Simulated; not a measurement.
# MnIr: the cost of one run

Computed with an electronic-structure code (DFT PBE, scalar-relativistic, plane waves, PAW, unless a step's input says otherwise).

## (1) Starting point

It takes space group Pmma (No. 51, orthorhombic). Conventional cell: a = 4.245 Å, b = 2.809 Å, c = 4.334 Å, α = 90.00°, β = 90.00°, γ = 90.00°. Mn (site symmetry mm2) has 8 Ir at 2.58 to 2.60 Å and 4 Mn at 2.67 to 2.81 Å as nearest neighbours. Ir (site symmetry mm2) is surrounded by 8 Mn at 2.58 to 2.60 Å and 4 Ir at 2.68 to 2.81 Å.

As a file:

```
Mn Ir
1.0
     4.24486    0.00000    0.00000
     0.00000    2.80910    0.00000
     0.00000    0.00000    4.33404
Mn Ir
2 2
Direct
  0.75000 0.00000 0.68700
  0.25000 0.00000 0.31300
  0.75000 0.50000 0.18800
  0.25000 0.50000 0.81200
```

(A quick probe on a coarse mesh, which set the mesh and smearing, is not shown.)

## (3) Rough relaxation on the coarse mesh

The input, input.yaml:

```yaml
crystal:
  lattice:
    - [4.2448607969, 0.0, 0.0]
    - [0.0, 2.8090990568, 0.0]
    - [0.0, 0.0, 4.3340385447]
  atoms:
    - { symbol: Mn, position: [0.75, 0.0, 0.687], spin: 0.56 }
    - { symbol: Mn, position: [0.25, 0.0, 0.313], spin: 0.56 }
    - { symbol: Ir, position: [0.75, 0.5, 0.188] }
    - { symbol: Ir, position: [0.25, 0.5, 0.812] }
basis:
  ecutwfc: 420
kpoints:
  mp_grid: { grid: [4, 6, 4] }
hamiltonian:
  xc: pbe
scf:
  occupations: { method: gaussian, width: 0.1 }
  lower_state_search: "off"
output:
  forces: true
  stress: true
  eigenvalues: true
  populations: true
magnetization:
  spin_polarized: true
relax:
  adjacent_minimum: "off"
  f_tol: 0.04
  max_steps: 70
  cell: { stress_tol: 0.4 }
```

The run is started by

```sh
dft run input.yaml --threads 1 --pin off --max-ram 2560MiB --backend cpu --events-out ev --progress --plain --runs-dir out
```

What time and memory should one allow on 1 thread of Arm Neoverse V1, shared host?

About 95 s, with a peak of 0.41 GiB.
